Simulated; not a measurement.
# BiB2Sb: a single-point run

Wanted: a converged single-point run for BiB2Sb, and a check of what comes out. The structure is shown as the input types it. The cell is built on a prototype (ordering on zincblende) and needn't be the phase found in nature.

Computed with an electronic-structure code (density functional or hybrid calculation with the settings of its input, plane waves (as first typed), unless a step's input says otherwise).

### Step 1. Starting point

Symmetry: P-4m2, No. 115, tetragonal system. Conventional cell: a = 3.793 Å, b = 3.793 Å, c = 5.365 Å, α = 90.00°, β = 90.00°, γ = 90.00°. Sb (site symmetry -4m2) has 4 B at 2.29 Å as nearest neighbours. B (site symmetry 2mm) is surrounded by 2 Sb at 2.29 Å and 2 Bi at 2.36 Å. Bi (site symmetry -4m2) has 4 B at 2.36 Å as nearest neighbours.

The cell carries a charge of -0.05 e.

Coordinates:

```xyz
4
Lattice="3.7932 0.0000 0.0000 0.0000 3.7932 0.0000 0.0000 0.0000 5.3646" Properties=species:S:1:pos:R:3 pbc="T T T"
Sb    0.0000    0.0000    0.0000
B     0.0000    1.8966    4.0868
Bi    1.8966    1.8966    2.6823
B     1.8966    0.0000    1.2777
```

### Step 2. The run

Input file input.yaml:

```yaml
crystal:
  lattice:
    - [3.7932038829, 0.0, 0.0]
    - [0.0, 3.7932038829, 0.0]
    - [0.0, 0.0, 5.3645596203]
  atoms:
    - { symbol: Sb, position: [0.0, 0.0, 0.0] }
    - { symbol: B, position: [0.0, 0.5, 0.7618180387] }
    - { symbol: Bi, position: [0.5, 0.5, 0.5] }
    - { symbol: B, position: [0.5, 0.0, 0.2381819613] }
kpoints:
  mp_grid: { grid: [4, 4, 4] }
hamiltonian:
  xc: pbesol
scf:
  occupations: { method: fixed }
  n_extra_bands: 5
  max_iter: 63
output:
  forces: true
  stress: true
  eigenvalues: true
total_charge: -0.05
```

Command:

```sh
dft run input.yaml --threads 4 --pin off --max-ram 3686MiB --backend cpu --events-out ev --progress --plain --runs-dir out
```

**Question.** How will this run end, and is anything wrong with its input?

The run ended at the input check. The line that matters: «inconsistent input (total_charge, scf.occupations.method): -0.05 gives a fractional electron count (36.050) which fixed/explicit occupations and the σ = 0 step fill (a smearing width below the step floor) cannot realise ...»

The typed charge leaves an electron count that fixed occupations can't fill in whole bands.

Remedy: remove the charge, or use smearing if the charged cell is meant.

The run behind this (4 atoms in its input) lasted 0.12 s of wall time on 4 threads (processor not recorded). The program was a development build.
